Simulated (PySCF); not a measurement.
# triplet GeH2O at 6 levels

Aim: a comparison of 6 runs (U-wB97X/cc-pVTZ, UBHLYP/cc-pVTZ, UCAM-B3LYP/cc-pVTZ, UM06-L/cc-pVTZ, UPBE/cc-pVTZ, UTPSS/cc-pVTZ) of triplet GeH2O. 

The results are computed with PySCF 2.14.0.

2 further runs of the same task are left out: 2 set aside as unsound or not needed. Runs told in other sessions of the task aren't counted.

## Step 1: The structure to begin with

GeH2O: 4 atoms, total charge 0, spin state triplet. SMILES of the parent species: `[O]=[GeH2]`. The shape comes from GFN2-xTB, which is rough for such elements, and wasn't checked as a minimum. That shape belongs to the parent species and isn't relaxed for this state.

Bond lengths: O1–Ge2 1.574 Å, Ge2–H3 1.525 Å, Ge2–H4 1.525 Å. Angles: O1–Ge2–H3 124.2°, O1–Ge2–H4 124.2°, H3–Ge2–H4 111.5°.

## Step 2: A single-point energy at U-wB97X/cc-pVTZ (run 1)

File geometry.xyz:

```xyz
4

O     -0.057340    -0.939430     1.305970
Ge    -0.001210    -0.020580     0.028630
H     -1.112200     0.070350    -1.011580
H      1.170750     0.889670    -0.323020
```

File calc.py:

```python
from pyscf import gto, dft

mol = gto.Mole()
mol.atom = 'geometry.xyz'
mol.charge = 0
mol.basis = 'cc-pvtz'
mol.spin = 2
mol.verbose = 3
mol.max_memory = 1860
mol.build()

mf = dft.UKS(mol, xc='wb97x')
mf.grids.level = 5
mf.conv_tol = 1e-10
mf.kernel()
if not mf.converged:
    mf = mf.newton().run(mf.mo_coeff, mf.mo_occ)

etot = mf.e_tot
print('Final energy', etot)
```

Command:

```sh
$ OMP_NUM_THREADS=1 python calc.py
```

Log:

```text
WARN: HOMO -0.0695998331289296 >= LUMO -0.35441923428232

converged SCF energy = -2153.34113499595  <S^2> = 2.0075444  2S+1 = 3.0050254
Final energy -2153.3411349959506
```

Wall time 44 s (1 thread of Arm Neoverse V2, shared host); peak memory 0.52 GiB.

## Step 3: A single-point energy at UBHLYP/cc-pVTZ (run 2)

File job.py:

```python
from pyscf import gto, dft

molecule = gto.M(
    atom='O -0.057340 -0.939430 1.305970; Ge -0.001210 -0.020580 0.028630; H -1.112200 0.070350 -1.011580; H 1.170750 0.889670 -0.323020',
    spin=2,
    max_memory=1860,
    verbose=4,
    basis='cc-pvtz',
    charge=0,
)

calc0 = dft.UKS(molecule, xc='bhandhlyp')
calc0.conv_tol = 1e-10
calc0.grids.level = 5
calc0.kernel()
if not calc0.converged:
    calc0 = calc0.newton().run(calc0.mo_coeff, calc0.mo_occ)

etot = calc0.e_tot
print('Final energy', etot)
```

Command:

```sh
$ OMP_NUM_THREADS=1 python job.py
```

Log:

```text
PySCF version 2.14.0

[... 53 lines left out ...]
WARN: HOMO -0.0864495090880162 >= LUMO -0.348967780858517
[... 5 lines left out ...]
WARN: HOMO -0.0685901389047334 >= LUMO -0.0827595357727873
[... 5 lines left out ...]
WARN: HOMO -0.201040602323909 >= LUMO -0.242535388488747
[... 46 lines left out ...]
converged SCF energy = -2153.27099559905  <S^2> = 2.0089528  2S+1 = 3.0059626
Final energy -2153.2709955990485
```

Wall time 25 s (1 thread of Arm Neoverse V2, shared host); peak memory 0.52 GiB.

Runs 3 to 5 aren't shown in full; the table further down has their settings and results.

## Step 4: A single-point energy at UTPSS/cc-pVTZ (run 6)

File calc.py:

```python
from pyscf import gto, dft

mol = gto.Mole()
mol.atom = '''
O     -0.108357    -1.775265     2.467926
Ge    -0.002287    -0.038891     0.054103
H     -2.101753     0.132942    -1.911609
H      2.212397     1.681233    -0.610419
'''
mol.basis = 'cc-pvtz'
mol.spin = 2
mol.charge = 0
mol.unit = 'bohr'
mol.verbose = 3
mol.max_memory = 1860
mol.build()

myscf = dft.UKS(mol, xc='tpss')
myscf.conv_tol = 1e-10
myscf.grids.level = 5
myscf.kernel()
if not myscf.converged:
    myscf = myscf.newton().run(myscf.mo_coeff, myscf.mo_occ)

e_final = myscf.e_tot
print('E = %.10f Eh' % e_final)
```

Command:

```sh
$ OMP_NUM_THREADS=1 python calc.py
```

Log:

```text
WARN: HOMO -0.117417026630184 >= LUMO -0.328405017811324

WARN: HOMO -0.135825968097125 >= LUMO -0.279423597226103

WARN: HOMO -0.118486679183672 >= LUMO -0.206119913295138

WARN: HOMO -0.135310756665985 >= LUMO -0.235738901641039

WARN: HOMO -0.130778002151496 >= LUMO -0.240456147069931

WARN: HOMO -0.13452732295174 >= LUMO -0.249989719989259

WARN: HOMO -0.134558104042288 >= LUMO -0.249773524096096

WARN: HOMO -0.134148968517163 >= LUMO -0.249430373333535

WARN: HOMO -0.134265655992875 >= LUMO -0.249469631214177

WARN: HOMO -0.134244184111205 >= LUMO -0.249447020765013

WARN: HOMO -0.134248894723946 >= LUMO -0.249458769318629

WARN: HOMO -0.134248388032441 >= LUMO -0.249458011227446

WARN: HOMO -0.134248396790881 >= LUMO -0.249457864101691

WARN: HOMO -0.134248419148774 >= LUMO -0.249457881137552

converged SCF energy = -2153.31176533883  <S^2> = 2.0051792  2S+1 = 3.0034508
E = -2153.3117653388 Eh
```

Wall time 56 s (1 thread of Arm Neoverse V2, shared host); peak memory 0.56 GiB.

## Step 5: The series

| run | level | energy (Eh) | dipole moment (D) | HOMO energy (eV) | ⟨S²⟩ | wall time |
| --- | --- | --- | --- | --- | --- | --- |
| 1 | U-wB97X/cc-pVTZ | -2153.341135 | 0.97 | -6.53 | 2.008 | 44 s |
| 2 | UBHLYP/cc-pVTZ | -2153.270996 | 0.91 | -5.34 | 2.009 | 25 s |
| 3 | UCAM-B3LYP/cc-pVTZ | -2153.420415 | 1.12 | -5.70 | 2.007 | 42 s |
| 4 | UM06-L/cc-pVTZ | -2153.253709 | 1.17 | -3.48 | 2.008 | 53 s |
| 5 | UPBE/cc-pVTZ | -2152.930450 | 1.49 | -3.58 | 2.004 | 23 s |
| 6 | UTPSS/cc-pVTZ | -2153.311765 | 1.28 | -3.65 | 2.005 | 56 s |

## Step 6: What came out

| quantity | value |
| --- | --- |
| run 6: total energy | -2153.31177 Eh |
| run 6: dipole moment | 1.28 D |
| run 6: HOMO energy (highest over α and β) | -3.65 eV |
| run 6: ⟨S²⟩ | 2.005 |

What this shows: The dipole moment (its size) runs from 0.91 D (UBHLYP/cc-pVTZ) to 1.49 D (UPBE/cc-pVTZ). Totals of different functionals can't be ranked against each other. All runs together took 4.1 min, the longest 56 s.
